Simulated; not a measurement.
# TlYO2: a single-point run

The task is a single-point run on TlYO2. The structure is shown as the input types it. The cell is built on a prototype (ordering on rocksalt) and needn't be the phase found in nature.

Method: density functional or hybrid calculation with the settings of its input, plane waves.

2 further runs of the same task are left out: 2 for a known fault of the program. Runs told in other sessions of the task aren't counted.

**1. The starting structure**

Symmetry: P4/mmm, No. 123, tetragonal system. The conventional cell has a = 3.592 Å, b = 3.592 Å, c = 4.944 Å, α = 90.00°, β = 90.00°, γ = 90.00°. Tl (site symmetry 4/mmm) has 6 O at 2.47 to 2.54 Å in its first shell of neighbours. O (site symmetry 4/mmm) has 2 Tl at 2.47 Å and 4 Y at 2.54 Å in its first shell of neighbours. Y (site symmetry 4/mmm) is surrounded by 6 O at 2.47 to 2.54 Å. Around O (site symmetry 4/mmm) lie 2 Y at 2.47 Å and 4 Tl at 2.54 Å.

Coordinates:

```cif
data_structure
_symmetry_space_group_name_H-M 'P4/mmm'
_symmetry_Int_Tables_number 123
_cell_length_a 3.5916
_cell_length_b 3.5916
_cell_length_c 4.9439
_cell_angle_alpha 90.000
_cell_angle_beta 90.000
_cell_angle_gamma 90.000
_cell_volume 63.77
loop_
_atom_site_label
_atom_site_type_symbol
_atom_site_symmetry_multiplicity
_atom_site_Wyckoff_symbol
_atom_site_fract_x
_atom_site_fract_y
_atom_site_fract_z
_atom_site_occupancy
Tl1 Tl 1 a 0.00000 0.00000 0.00000 1
O1 O 1 b 0.00000 0.00000 0.50000 1
Y1 Y 1 d 0.50000 0.50000 0.50000 1
O2 O 1 c 0.50000 0.50000 0.00000 1
```

**2. The calculation**

The input, input.yaml:

```yaml
crystal:
  lattice:
    - [3.5915585706, 0.0, 0.0]
    - [0.0, 3.5915585706, 0.0]
    - [0.0, 0.0, 4.9439349057]
  atoms:
    - { symbol: Tl, position: [0.0, 0.0, 0.0] }
    - { symbol: O, position: [0.0, 0.0, 0.5] }
    - { symbol: "Y", position: [0.5, 0.5, 0.5] }
    - { symbol: O, position: [0.5, 0.5, 0.0] }
kpoints:
  mp_grid: { grid: [6, 6, 4] }
hamiltonian:
  xc: pbe
scf:
  occupations: { method: gaussian, width: 1.5 }
  n_extra_bands: 5
output:
  forces: true
  stress: true
  eigenvalues: true
```

On the command line:

```
$ dft run input.yaml --threads 4 --pin off --max-ram 3686MiB --backend cpu --events-out ev --progress --plain --runs-dir out
```

The program printed:

```text
Warning: RAYON_NUM_THREADS=4 ignored (pool sized by the plan → 4); use --threads N
scf.n_extra_bands = 5 over 18 filled bands (N_el = 36.0): the run solves 23 bands
Engine: dft, aarch64-unknown-linux-gnu
Pseudopotentials: kind: paw
Pseudopotential: Tl, paw, valence charge 13, recommended cutoff 420 eV (normal), Tl.paw
Pseudopotential: O, paw, valence charge 6, recommended cutoff 420 eV (normal), O.paw
Pseudopotential: Y, paw, valence charge 11, recommended cutoff 420 eV (normal), Y.paw
Functional definition: PBE
  parameter kappa = 0.804
  parameter beta = 0.06672455060314922
  exchange = pbe_x(kappa = kappa, mu = beta*pi^2/3)
  correlation = pbe_c(beta = beta)
Crystal: 4 atoms, lattice volume = 63.773 Å³
Basis set: ecut = 420 eV, 1249 PW (Γ), exchange–correlation on 50×50×72 points (8 copies of the dense FFT grid, shifted against one another)
Bands: 23, of which v1, the nominal top of the filled ones, is band 18 counted from 1 (17 counted from 0)
Symmetry: 16 space group operations
Space group: P4/mmm (ITA 123), of the structure as read, at distance tolerance 4.0e-5 Å
k-points: 30 of 144
Non-local potential: Tl, projectors of the file, l = 0: 2, l = 1: 2, l = 2: 2, l = 3: 1
Non-local potential: O, projectors of the file, l = 0: 2, l = 1: 2, l = 2: 1
Non-local potential: Y, projectors of the file, l = 0: 3, l = 1: 2, l = 2: 2, l = 3: 1
PAW form: soft (Blöchl's): semilocal exchange-correlation on the pseudo side does not see the compensation charge
PAW one-centre angular grid: Tl, 590 points (default); XC on 64 Gauss nodes
PAW one-centre angular grid: O, 110 points (default); XC on 64 Gauss nodes
PAW one-centre angular grid: Y, 590 points (default); XC on 64 Gauss nodes
Initial density: superposition of atomic densities (neutral atoms: chi_scale 0, normalization atom), corrected by the library's trained network
Initial wavefunctions: pseudopotential atomic-orbital guess
Functional: x = pbe(κ = 0.804, μ = 0.2195149727645171), c = pbe(β = 0.06672455060314922)
SCF iter   1: F=—  HF=-16430.284452 eV  |F-HF|=—  |Δ(HF+E_count)|=         —  Δρ=7.70e-3  dr2=8.91e-2  ethr=1.77e-3  ⟨swp⟩=4.6  Hψ=2764  notcnv=0
preconditioner: auto → Kerker (q_TF=auto, 2.480 Å⁻¹)  [metal: Δε(μ)=0.211 eV  Ē_g=13.964 eV  σ=1.500 eV  W_gap=0.08  n_scr=18 (ndim 8)  ℏωp=27.1 eV  f_vac=0.000  D(μ)=1.22/eV (n_scr^D=6)]
SCF iter   2: F=—  HF=-16430.272616 eV  |F-HF|=—  |Δ(HF+E_count)|=   1.18e-2  Δρ=4.04e-3  dr2=3.46e-2  ethr=2.47e-4  ⟨swp⟩=1.0  Hψ=930  notcnv=0
SCF iter   3: F=—  HF=-16430.264290 eV  |F-HF|=—  |Δ(HF+E_count)|=   8.33e-3  Δρ=1.23e-3  dr2=3.24e-3  ethr=9.61e-5  ⟨swp⟩=2.1  Hψ=875  notcnv=0
SCF iter   4: F=—  HF=-16430.263431 eV  |F-HF|=—  |Δ(HF+E_count)|=   8.58e-4  Δρ=3.59e-4  dr2=1.97e-4  ethr=9.01e-6  ⟨swp⟩=2.1  Hψ=869  notcnv=0
SCF iter   5: F=—  HF=-16430.263388 eV  |F-HF|=—  |Δ(HF+E_count)|=   4.32e-5  Δρ=1.07e-4  dr2=1.27e-5  ethr=5.48e-7  ⟨swp⟩=2.2  Hψ=978  notcnv=0
SCF iter   6: F=—  HF=-16430.263322 eV  |F-HF|=—  |Δ(HF+E_count)|=   6.58e-5  Δρ=2.74e-5  dr2=8.51e-7  ethr=3.53e-8  ⟨swp⟩=2.8  Hψ=1342  notcnv=0
SCF iter   7: F=-16430.263322 eV  HF=-16430.263322 eV  |F-HF|=3.32e-8  |Δ(HF+E_count)|=   4.93e-8  Δρ=8.77e-6  dr2=8.46e-8  ethr=2.78e-10  ⟨swp⟩=4.7  Hψ=2738  notcnv=0
SCF 1 converged in 7 iterations: F = -16430.263322 eV  dr2 = 8.46e-8
SCF converged after 7 iterations
Free energy (F): -16430.263322 eV
Harris-Foulkes:  -16430.263322 eV  (|F-HF|=3.32e-8)
Internal energy: -16428.982480 eV  (E = F + TS)
E sigma→0 (E₀):  -16429.622901 eV
Entropy (-TS):   -1.280843 eV (-320.211 meV/atom)
Fermi energy:    12.243386 eV
--- Per-component energies (eV) ---
  E_band       = -36.422818
  E_kinetic    = 989.361081
  E_local      = -1855.014845  (includes V_loc(G=0)·N_el)
  E_nonlocal   = 463.803674
  E_hartree    = 647.228224
  E_xc         = -553.129851
  E_vxc        = -531.513180  (∫ρ·V_xc dr)
  E_paw        = -13305.521894  (= ΣΔE_a)
  E_vpaw       = -397.520048  (= ΣTr[D̂ρ^β])
  E_aug_tail   = 0.004758  (compensation charges beyond the density's cutoff)
  E_ewald      = -2815.713627
  E_smearing   = -1.280843  (= −TS)
  E_closure    = -0.000000  (closes the sum)
  Σ components = -16430.263322   (vs F -16430.263322, Δ=0.00e0)
--- Forces (eV/Å), atoms counted from 1 ---
  atom   1  Tl    -0.00000000    -0.00000000     0.00000000
  atom   2  O     -0.00000000     0.00000000     0.00000000
  atom   3  Y      0.00000000     0.00000000     0.00000000
  atom   4  O      0.00000000    -0.00000000     0.00000000
  max |Σ_I F_I| component: 1.77e-30 eV/Å
--- Stress (GPa, compression-positive) ---
        2.120099       0.000000       0.000000
        0.000000       2.120099       0.000000
        0.000000       0.000000       3.388167
  P = ⅓ Tr σ = 2.5428 GPa (25.428 kbar)
--- Band table (eV; the first three rows and the last of 30) ---
  k-point 0: bands = ["-31.3723", "-11.3620", "-11.2359", "-11.2359", "-7.0127", "-6.3774", "0.7198", "1.0044", "1.0044", "1.1551", "1.3099", "6.4780", "6.8704", "7.8735", "7.8735", "8.5602", "8.5602", "8.7203", "11.6375", "14.3918", "14.8915", "14.8915", "15.5254"]
  k-point 1: bands = ["-31.3720", "-11.4327", "-11.2356", "-11.2356", "-6.9330", "-6.2199", "0.7222", "0.9969", "0.9969", "1.0407", "1.1557", "5.5393", "7.2684", "7.9624", "7.9624", "8.4241", "8.4241", "9.4813", "11.6261", "13.8258", "15.1215", "15.1215", "15.5127"]
  k-point 2: bands = ["-31.3716", "-11.4999", "-11.2353", "-11.2353", "-6.8573", "-6.0554", "0.7246", "0.7768", "0.9895", "0.9895", "1.1563", "5.2172", "6.8299", "8.1545", "8.1545", "8.1898", "8.1898", "10.9433", "11.6147", "12.8847", "15.3413", "15.3413", "15.5002"]
  k-point 29: bands = ["-31.3260", "-11.5101", "-11.5101", "-11.4158", "-6.7827", "-5.8684", "0.7929", "0.8423", "0.8423", "1.3099", "1.4795", "6.1346", "6.6271", "6.6271", "7.4244", "7.7360", "7.7360", "11.7050", "13.6644", "13.6644", "14.8613", "16.9685", "17.8216"]
```

Run time: 0.95 s. Hardware: 4 threads of Arm Neoverse V2, shared host; peak memory 0.38 GiB.

**3. A second look at the input**

This run ends as converged. That alone doesn't make the input a sound one.

In the input, scf.occupations.width is 1.5. A smearing this wide moves electrons out of filled levels into empty ones.

The test: set scf.occupations.width to 0.05.

**4. Second run, to compare**

input.yaml, as its differences from that of step 2:

```diff
@@ -15,3 +15,3 @@
 scf:
-  occupations: { method: gaussian, width: 1.5 }
+  occupations: { method: gaussian, width: 0.05 }
   n_extra_bands: 5
```

On the command line:

```
$ dft run input.yaml --threads 4 --pin off --max-ram 3686MiB --backend cpu --events-out ev --progress --plain --runs-dir out
```

From the output:

```text
[...]
Basis set: ecut = 420 eV, 1249 PW (Γ), exchange–correlation on 50×50×72 points (8 copies of the dense FFT grid, shifted against one another)
[...]
k-points: 30 of 144
[...]
SCF iter   1: F=—  HF=-16429.678024 eV  |F-HF|=—  |Δ(HF+E_count)|=         —  Δρ=4.42e-3  dr2=1.17e-2  ethr=1.77e-3  ⟨swp⟩=6.0  Hψ=2993  notcnv=0
preconditioner: auto → Resta (q_TF=auto, 2.480 Å⁻¹)  ε∞=4.8  [insulator: Δε(μ)=0.167 eV  Ē_g=13.958 eV  σ=0.050 eV  W_gap=0.98  n_scr=18 (ndim 8)  ℏωp=27.1 eV  f_vac=0.000  D(μ)=0.08/eV (n_scr^D=0)  ε∞_Penn≈4.8]
SCF iter   2: F=—  HF=-16429.676289 eV  |F-HF|=—  |Δ(HF+E_count)|=   1.73e-3  Δρ=2.14e-3  dr2=2.56e-3  ethr=3.26e-5  ⟨swp⟩=2.0  Hψ=1197  notcnv=0
[...]
SCF iter   5: F=—  HF=-16429.676390 eV  |F-HF|=—  |Δ(HF+E_count)|=   5.54e-5  Δρ=3.61e-5  dr2=5.48e-7  ethr=2.14e-8  ⟨swp⟩=2.0  Hψ=1147  notcnv=0
SCF iter   6: F=-16429.676390 eV  HF=-16429.676390 eV  |F-HF|=8.18e-9  |Δ(HF+E_count)|=   5.80e-8  Δρ=7.38e-6  dr2=3.99e-8  ethr=2.78e-10  ⟨swp⟩=6.9  Hψ=2883  notcnv=0
[...]
SCF converged after 6 iterations
Free energy (F): -16429.676390 eV
[...]
E sigma→0 (E₀):  -16429.676367 eV
[...]
Fermi energy:    12.456813 eV
[...]
  P = ⅓ Tr σ = 2.5375 GPa (25.375 kbar)
[...]
```

Wall time 0.78 s (4 threads of Arm Neoverse V2, shared host); peak memory 0.37 GiB.

```
       run     ending         energy change  pressure (GPa)  gap (eV)  force (eV/Å)  cycles    time
 first try  converged  +13.4 meV/atom (σ→0)             2.5      0.00          0.00       7  0.95 s
second try  converged                     0             2.5      0.00          0.00       6  0.78 s
```

**5. Results**

| quantity | value |
| --- | --- |
| first try | converged, 7 SCF cycles |
| fault in the input | smearing far too wide |
| second try | converged, 6 SCF cycles |
| energy (zero set by the potentials) | -16429.6764 eV |
| pressure | 2.54 GPa |
| gap on the mesh | none (metal on this mesh) |
| largest force | 0.000 eV/Å |

**Reading.** Both runs converge, but the first lies +13.4 meV/atom from the second (σ→0 energies, a poor extrapolation at such a width). The second, on usual settings, is the one to trust of the two, though its own convergence isn't tested here.
